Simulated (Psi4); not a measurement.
# TPSS/def2-QZVPP (density fitting, core potential, sweep point 6) run of SnH2O2 (SMILES [OH][Sn][OH])

What is the vertical singlet–triplet gap of SnH2O2 at TPSS/def2-QZVPP (density fitting, core potential, sweep point 6)? Input form: a Python script.

The calculation is run with Psi4 1.11.

## 1. The molecule

The species is SnH2O2 (5 atoms), meant as a singlet with charge 0. SMILES: `[OH][Sn][OH]`. The coordinates come from a PBE0-D4/def2-TZVP relaxation. This is one conformer, not always the lowest.

Bond lengths: O1–Sn2 1.987 Å, Sn2–O3 1.966 Å, O1–H4 0.960 Å, O3–H5 0.964 Å. Angles: O1–Sn2–O3 91.9°, Sn2–O1–H4 116.9°, Sn2–O3–H5 111.9°.

## 2. The energy at TPSS/def2-QZVPP (density fitting, core potential, sweep point 6)

Contents of calc.py:

```python
import psi4

psi4.set_memory('1600 MB')
psi4.set_num_threads(1)
psi4.core.set_output_file('h2o2sn.out', False)

geom = psi4.geometry("""
0 1
O     -1.86005742     0.33599330    -1.15991390
Sn    -0.29045091    -1.78371249     1.51348165
O      2.95137426     0.00548021     1.20205479
H     -3.59274731    -0.01058247    -1.57111830
H      2.88598974     1.31354863    -0.06292788
units bohr
symmetry c1
""")

options = {'basis': 'def2-QZVPP', 'puream': True, 'scf_type': 'df', 'dft_radial_points': 99, 'dft_spherical_points': 590}
psi4.set_options(options)

E, wfn = psi4.energy("tpss", return_wfn=True)
print(f'tpss energy: {E:.10f} Eh')
```

Command:

```console
$ python calc.py
```

h2o2sn.out:

```text
[...]
    !!!  WARNING: ECP capability is in beta. Please check occupations closely.  !!!
[...]
  Running in c1 symmetry.
[...]
  Nuclear repulsion =  127.037901338857409
[...]
  Multiplicity = 1
[...]
  Nalpha       = 20
  Nbeta        = 20
[...]
    Number of basis functions: 256
[...]
   @DF-RKS iter   1:  -365.31795312657124   -8.86057e-01   5.43215e-03 ADIIS/DIIS
[...]
   @DF-RKS iter  10:  -366.02431395884707   -7.62042e-07   7.16032e-07 DIIS
[...]
    Orbital Energies [Eh]
    ---------------------
    Doubly Occupied:
       1A    -18.869335     2A    -18.863919     3A     -4.923055
       4A     -3.300628     5A     -3.293457     6A     -3.290290
       7A     -0.962435     8A     -0.955871     9A     -0.941416
      10A     -0.938643    11A     -0.933514    12A     -0.892628
      13A     -0.863485    14A     -0.467331    15A     -0.418863
      16A     -0.339567    17A     -0.283767    18A     -0.281537
      19A     -0.256202    20A     -0.235982
[...]
  @DF-RKS Final Energy:  -366.02431395884707
   => Energetics <=
    Nuclear Repulsion Energy =            127.0379013388574094
    One-Electron Energy =                -838.9815866660618440
    Two-Electron Energy =                 381.8739825540525885
    DFT Exchange-Correlation Energy =     -35.9546111856952137
    Empirical Dispersion Energy =           0.0000000000000000
    VV10 Nonlocal Energy =                  0.0000000000000000
    Total Energy =                       -366.0243139588470740
[...]
 Multipole Moments:
 ------------------------------------------------------------------------------------
     Multipole            Electronic (a.u.)      Nuclear  (a.u.)        Total (a.u.)
 ------------------------------------------------------------------------------------
 L = 1.  Multiply by 2.5417464519 to convert [e a0] to [Debye]
 Dipole X            :         -7.1531459            6.3334203           -0.8197255
 Dipole Y            :        -19.0427449           18.6165279           -0.4262170
 Dipole Z            :         14.9644548          -14.9107793            0.0536755
 Magnitude           :                                                    0.9254685
[...]
```

The script printed:

```text
tpss energy: -366.0243139588 Eh
```

Run time: 2 min. Hardware: 1 thread of Intel Xeon Platinum 8124M at 3.00GHz (Skylake/Cascade Lake), shared host; peak memory 1.4 GiB.

## 3. The triplet

Contents of h2o2sn.py:

```python
import psi4

psi4.set_memory('1600 MB')
psi4.set_num_threads(1)
psi4.core.set_output_file('h2o2sn.out', False)

m = psi4.geometry("""
0 3
O     -1.86005742     0.33599330    -1.15991390
Sn    -0.29045091    -1.78371249     1.51348165
O      2.95137426     0.00548021     1.20205479
H     -3.59274731    -0.01058247    -1.57111830
H      2.88598974     1.31354863    -0.06292788
units bohr
symmetry c1
""")

psi4.set_options({
    'basis': 'def2-QZVPP',
    'reference': 'uks',
    'puream': True,
    'scf_type': 'df',
    'dft_radial_points': 99,
    'dft_spherical_points': 590,
    'maxiter': 100,
})

e_tot = psi4.energy("tpss")
print('E =', round(e_tot, 9))
```

Command:

```console
$ python h2o2sn.py
```

h2o2sn.out:

```text
[...]
    !!!  WARNING: ECP capability is in beta. Please check occupations closely.  !!!
[...]
  Running in c1 symmetry.
[...]
  Nuclear repulsion =  127.037901338857409
[...]
  Multiplicity = 3
[...]
  Nalpha       = 21
  Nbeta        = 19
[...]
    Number of basis functions: 256
[...]
   @DF-UKS iter   1:  -365.29927036086139   -8.67375e-01   4.98271e-03 DIIS/ADIIS
[...]
   @DF-UKS iter  11:  -365.90538577412582   -1.55430e-07   2.64102e-07 DIIS
[...]
   @S^2 Observed:                2.003463229E+00
[...]
    Orbital Energies [Eh]
    ---------------------
    Alpha Occupied:
       1A    -18.905863     2A    -18.886834     3A     -4.938659
       4A     -3.312305     5A     -3.310673     6A     -3.308452
       7A     -0.988185     8A     -0.971235     9A     -0.957462
      10A     -0.954079    11A     -0.952804    12A     -0.917494
      13A     -0.889913    14A     -0.492070    15A     -0.441917
      16A     -0.372436    17A     -0.314918    18A     -0.303524
      19A     -0.278806    20A     -0.276291    21A     -0.125708
    Alpha Virtual:
      22A     -0.059417    23A     -0.029105    24A      0.019206
      25A      0.050298    26A      0.050779    27A      0.054969
[...]
  @DF-UKS Final Energy:  -365.90538577412582
   => Energetics <=
    Nuclear Repulsion Energy =            127.0379013388574094
    One-Electron Energy =                -838.1720929264868118
    Two-Electron Energy =                 381.1645704296298618
    DFT Exchange-Correlation Energy =     -35.9357646161262991
    Empirical Dispersion Energy =           0.0000000000000000
    VV10 Nonlocal Energy =                  0.0000000000000000
    Total Energy =                       -365.9053857741258184
  UHF NO Occupations:
  HONO-2 :   19  A 1.9992083
  HONO-1 :   20  A 1.0000000
[...]
 Multipole Moments:
 ------------------------------------------------------------------------------------
     Multipole            Electronic (a.u.)      Nuclear  (a.u.)        Total (a.u.)
 ------------------------------------------------------------------------------------
 L = 1.  Multiply by 2.5417464519 to convert [e a0] to [Debye]
 Dipole X            :         -7.1119915            6.3334203           -0.7785711
 Dipole Y            :        -18.8773897           18.6165279           -0.2608618
 Dipole Z            :         14.8256056          -14.9107793           -0.0851737
 Magnitude           :                                                    0.8255159
[...]
```

The script printed:

```text
E = -365.905385774
```

Wall time 3 min (1 thread of Intel Xeon Platinum 8124M at 3.00GHz (Skylake/Cascade Lake), shared host); peak memory 1.4 GiB.

## 4. What came out

Level: TPSS/def2-QZVPP (density fitting, core potential, sweep point 6).

| quantity | value |
| --- | --- |
| singlet: total energy | -366.02431 Eh |
| singlet: dipole moment | 2.35 D |
| singlet: HOMO energy | -6.42 eV |
| singlet: LUMO energy | -2.58 eV |
| singlet: HOMO–LUMO gap | 3.85 eV |
| triplet: total energy | -365.90539 Eh |
| triplet: dipole moment | 2.10 D |
| triplet: HOMO energy (highest over α and β) | -3.42 eV |
| triplet: ⟨S²⟩ | 2.003 |
| vertical energy of the triplet above the singlet | 3.236 eV |

**Reading.** At this shape the triplet lies 3.24 eV (312 kJ/mol) above the singlet.
